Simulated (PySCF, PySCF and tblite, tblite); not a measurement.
# C₃H₄F₃NSe: a path driven as rotation about a bond, and NMR exchange

Aim: the barrier and rate of rotation about a bond in C₃H₄F₃NSe (`CNC(=[Se])C(F)(F)F`), and what it does to NMR lines.

Programs: PySCF 2.14.0 with density-fitted response routines of our own, and tblite 0.8.0. All values are computed, except where a source is named. Atoms count from 0 throughout.

## 1. The molecule as given

12 atoms, charge 0, multiplicity 1; geometry from: force field or distance geometry start.

Bonds of the start (Å): C0–H10 1.12, C0–H8 1.09, C0–H9 1.12, C0–N1 1.47, C2–C4 1.48, C2–Se3 1.95, C4–F5 1.40, C4–F6 1.36, C4–F7 1.40, N1–C2 1.44, N1–H11 1.04.

## 2. GFN2-xTB relaxation, start minimum

What the job is given:

```
{"job": {"xc": "GFN2-xTB", "basis": "xTB", "kind": "relax"}, "charge": 0, "multiplicity": 1}
C     -1.860200     0.341700     0.304900
N     -0.559400     0.572700    -0.330400
C      0.451900    -0.453900    -0.282800
Se     0.054000    -2.307000    -0.734500
C      1.859500    -0.180100     0.094700
F      2.374400     0.749500    -0.820700
F      1.979000     0.257100     1.379400
F      2.545200    -1.383400    -0.113400
H     -1.871600    -0.622300     0.819200
H     -1.993000     1.227800     0.969800
H     -2.623100     0.313500    -0.517000
H     -0.355400     1.483800    -0.795200
```

On the command line:

```console
> OMP_NUM_THREADS=1 python ens_run.py task.json out
```

One launch serves the whole session.

What it wrote:

```text
step      E/eV     max force
  0    -781.09886    3.645
  1    -781.66680    2.114
  2    -781.98823    1.235
  3    -782.04632    0.610
  4    -782.08463    0.541
  5    -782.10789    0.649
  6    -782.16420    0.682
  7    -782.19942    0.507
  8    -782.22462    0.401
  9    -782.24695    0.499
 10    -782.27312    0.468
 11    -782.29750    0.451
 12    -782.31844    0.396
 13    -782.33536    0.360
 14    -782.35325    0.400
 15    -782.37260    0.387
 16    -782.38599    0.366
 17    -782.39447    0.328
 18    -782.40342    0.287
 19    -782.41315    0.351
 20    -782.42274    0.355
 21    -782.43277    0.278
 22    -782.44452    0.255
 23    -782.45335    0.280
 24    -782.46394    0.250
 25    -782.46998    0.268
 26    -782.47576    0.268
 27    -782.48283    0.265
 28    -782.49018    0.312
 29    -782.49687    0.257
 30    -782.50212    0.197
 31    -782.50575    0.130
 32    -782.50766    0.131
 33    -782.50962    0.123
 34    -782.51137    0.115
 35    -782.51253    0.094
 36    -782.51316    0.067
 37    -782.51367    0.061
 38    -782.51411    0.055
 39    -782.51443    0.037
 40    -782.51461    0.032
 41    -782.51475    0.040
 42    -782.51491    0.037
 43    -782.51507    0.028
 44    -782.51520    0.023
 45    -782.51525    0.016
 46    -782.51527    0.015
 47    -782.51529    0.011
 48    -782.51530    0.011
 49    -782.51532    0.012
 50    -782.51534    0.010
 51    -782.51535    0.008
 52    -782.51536    0.007
 53    -782.51537    0.007
 54    -782.51537    0.007
 55    -782.51538    0.007
 56    -782.51539    0.005
 57    -782.51539    0.004
 58    -782.51539    0.003
 59    -782.51539    0.003
 60    -782.45245    1.067
 61    -782.49811    0.551
 62    -782.51142    0.363
 63    -782.51356    0.183
 64    -782.51459    0.075
 65    -782.51481    0.045
 66    -782.51498    0.020
 67    -782.51502    0.016
 68    -782.51507    0.018
 69    -782.51510    0.016
 70    -782.51513    0.014
 71    -782.51515    0.012
 72    -782.51516    0.009
 73    -782.51517    0.009
 74    -782.51517    0.006
 75    -782.51517    0.006
 76    -782.51518    0.005
 77    -782.51518    0.004
 78    -782.51518    0.003
 79    -782.51518    0.002
```

Relaxing gained 1.416 eV and moved the atoms by 0.46 Å on average (rms).

## 3. Relaxed scan, rotation

What the job is given:

```
{"job": {"xc": "GFN2-xTB", "basis": "xTB", "coordinate": [["t", [3, 2, 1, 0], 0.25], ["t", [3, 2, 1, 11], 0.25], ["t", [4, 2, 1, 0], 0.25], ["t", [4, 2, 1, 11], 0.25]], "kind": "drive"}, "charge": 0, "multiplicity": 1}
C     -1.871154     0.387515     0.133142
N     -0.437148     0.464834     0.084369
C      0.369530    -0.585606    -0.103034
Se    -0.092907    -2.286151    -0.297209
C      1.828477    -0.196071    -0.114513
F      2.070988     0.762769    -1.034542
F      2.199586     0.339365     1.066740
F      2.646830    -1.202934    -0.368303
H     -2.161321    -0.636639     0.362826
H     -2.245568     1.056908     0.905857
H     -2.306946     0.669736    -0.827946
H     -0.026018     1.388586     0.128229
```

What it wrote:

```text
point  coordinate     E/eV
  0     15.700     -782.47386
  1     30.100     -782.35338
  2     44.500     -782.16250
  3     59.400     -781.93995
  4     75.100     -781.72559
  5     91.600     -781.63293
  6    108.100     -781.74754
  7    123.400     -781.95874
  8    138.000     -782.15025
  9    152.700     -782.35020
 10    167.100     -782.44605
 11    181.400     -782.47105
```

The highest point is number 5, 19.4 kcal/mol above the first.

## 4. Nudged elastic band, leg 1

The job, as its differences from that of step 3:

```diff
@@ -1,2 +1,2 @@
-{"job": {"xc": "GFN2-xTB", "basis": "xTB", "coordinate": [["t", [3, 2, 1, 0], 0.25], ["t", [3, 2, 1, 11], 0.25], ["t", [4, 2, 1, 0], 0.25], ["t", [4, 2, 1, 11], 0.25]], "kind": "drive"}, "charge": 0, "multiplicity": 1}
+{"job": {"xc": "GFN2-xTB", "basis": "xTB", "kind": "neb"}, "charge": 0, "multiplicity": 1}
 C     -1.871154     0.387515     0.133142
```

What it wrote:

```text
image   E - E0 / eV
  0       0.0000
  1       0.0647
  2       0.3905
  3       0.8838
  4       0.4018
  5       0.0920
  6       0.0340
```

The highest point is number 3, 20.4 kcal/mol above the first.

## 5. Saddle search, leg 1

What the job is given:

```
{"job": {"xc": "GFN2-xTB", "basis": "xTB", "kind": "saddle"}, "charge": 0, "multiplicity": 1}
C     -1.651603     0.406506     0.422423
N     -0.438977     0.682964    -0.342032
C      0.385502    -0.424474    -0.558156
Se     0.016054    -1.919234    -1.416144
C      1.726677    -0.273526     0.126616
F      2.333909     0.877242    -0.193182
F      1.588114    -0.278586     1.463348
F      2.573331    -1.259813    -0.178178
H     -1.361186    -0.012083     1.384862
H     -2.161422     1.352206     0.588692
H     -2.329559    -0.292966    -0.081551
H     -0.680841     1.141764    -1.216697
```

What it wrote:

```text
step      E/eV     max force
  0    -781.63140   0.0228
  1    -781.63316   0.1155
  2    -781.63296   0.0320
  3    -781.63383   0.0381
  4    -781.63393   0.0314
  5    -781.63398   0.0200
  6    -781.63400   0.0000
lowest wavenumbers (cm-1): -272.5 21.9 138.9 151.3 178.1 219.5
```

Point group C1; 1 imaginary mode, 272i cm⁻¹, carried by H11, C0, N1, H8. Steps downhill from it reached both ends.

## 6. Saddle search, other pyramid

What the job is given:

```
{"job": {"xc": "GFN2-xTB", "basis": "xTB", "kind": "saddle"}, "charge": 0, "multiplicity": 1}
C      0.077334     1.957584    -0.848614
N     -0.434839     0.699071    -0.314128
C      0.384565    -0.407372    -0.558114
Se     0.009331    -1.860387    -1.482446
C      1.726938    -0.281941     0.127915
F      2.378464     0.827467    -0.251427
F      1.592882    -0.213635     1.461857
F      2.533719    -1.314202    -0.128717
H      0.124725     1.874195    -1.933534
H     -0.622133     2.745944    -0.583915
H      1.074624     2.207362    -0.465054
H     -0.623953     0.802069     0.679859
```

What it wrote:

```text
step      E/eV     max force
  0    -781.41555   0.9532
  1    -781.55714   0.5332
  2    -781.60697   0.4508
  3    -781.63551   0.3422
  4    -781.63985   0.5490
  5    -781.65307   0.3511
  6    -781.66283   0.1581
  7    -781.66501   0.0892
  8    -781.66620   0.0708
  9    -781.66660   0.0257
 10    -781.66671   0.0282
 11    -781.66677   0.0014
lowest wavenumbers (cm-1): -214.0 37.3 142.1 150.6 186.8 252.1
```

Point group C1; 1 imaginary mode, 214i cm⁻¹, carried by C0, H11, N1, H8. Steps downhill from it reached both ends.

## 7. Shieldings, start: PBE0/pcSseg-1

What the job is given:

```
{"job": {"kind": "nmr", "xc": "PBE0", "basis": "pcSseg-1", "pop": false}, "charge": 0, "multiplicity": 1}
C     -1.871154     0.387515     0.133142
N     -0.437148     0.464834     0.084369
C      0.369530    -0.585606    -0.103034
Se    -0.092907    -2.286151    -0.297209
C      1.828477    -0.196071    -0.114513
F      2.070988     0.762769    -1.034542
F      2.199586     0.339365     1.066740
F      2.646830    -1.202934    -0.368303
H     -2.161321    -0.636639     0.362826
H     -2.245568     1.056908     0.905857
H     -2.306946     0.669736    -0.827946
H     -0.026018     1.388586     0.128229
```

What it wrote:

```text
coarse grid: 53784 points
cycle   1  E = -2871.3219700961  dE =  3.726e-01  |g| = 1.112e+00  |ddm| = 3.355e+00
cycle   2  E = -2870.9202315793  dE =  4.017e-01  |g| = 1.714e+00  |ddm| = 2.064e+00
cycle   3  E = -2871.4608393132  dE = -5.406e-01  |g| = 4.262e-01  |ddm| = 1.745e+00
cycle   4  E = -2871.4944653168  dE = -3.363e-02  |g| = 1.659e-01  |ddm| = 5.708e-01
cycle   5  E = -2871.5011322126  dE = -6.667e-03  |g| = 4.188e-02  |ddm| = 2.143e-01
cycle   6  E = -2871.5015245865  dE = -3.924e-04  |g| = 1.238e-02  |ddm| = 4.359e-02
cycle   7  E = -2871.5015542489  dE = -2.966e-05  |g| = 3.007e-03  |ddm| = 9.372e-03
cycle   8  E = -2871.5015563098  dE = -2.061e-06  |g| = 5.164e-04  |ddm| = 2.932e-03
final grid: 113992 points
cycle   9  E = -2871.5016213796  dE =  3.959e-08  |g| = 7.597e-04  |ddm| = 1.899e-03
cycle  10  E = -2871.5016210451  dE =  3.346e-07  |g| = 1.410e-03  |ddm| = 2.022e-03
cycle  11  E = -2871.5016215107  dE = -4.656e-07  |g| = 1.787e-04  |ddm| = 1.367e-03
cycle  12  E = -2871.5016215181  dE = -7.382e-09  |g| = 4.561e-05  |ddm| = 2.089e-04
cycle  13  E = -2871.5016215186  dE = -5.275e-10  |g| = 5.878e-06  |ddm| = 4.812e-05
converged SCF energy = -2871.5016215186

GIAO shielding tensors (ppm)
atom      isotropic    diamagn.    paramagn.     s11        s22        s33       span
  0 C      152.293     244.458     -92.165    127.070    148.355    181.454     54.384
  1 N       98.846     327.774    -228.928    -44.359    152.691    188.207    232.566
  2 C      -19.190     256.278    -275.467   -185.408     26.545    101.294    286.702
  3 Se     865.949    2997.265   -2131.316   -475.149    844.461   2228.535   2703.684
  4 C       62.348     241.842    -179.494     48.634     50.034     88.374     39.740
  5 F      257.127     474.634    -217.507    178.278    238.034    355.069    176.791
  6 F      251.438     474.190    -222.752    173.732    230.232    350.351    176.619
  7 F      246.605     468.150    -221.544    194.222    236.774    308.820    114.598
  8 H       26.579      28.326      -1.746     20.522     29.043     30.173      9.650
  9 H       28.571      28.038       0.533     23.475     26.819     35.419     11.944
 10 H       28.627      27.949       0.678     23.576     26.220     36.087     12.511
 11 H       24.684      34.550      -9.866     17.878     25.489     30.686     12.808
```

Run time: 31 s. Hardware: 1 thread of Intel Xeon Platinum 8259CL at 2.50GHz, shared host; peak memory 0.78 GiB.

In short: HOMO -6.33 eV, LUMO -1.91 eV; dipole 4.36 D.

(Part 1 of 2 ends here.)
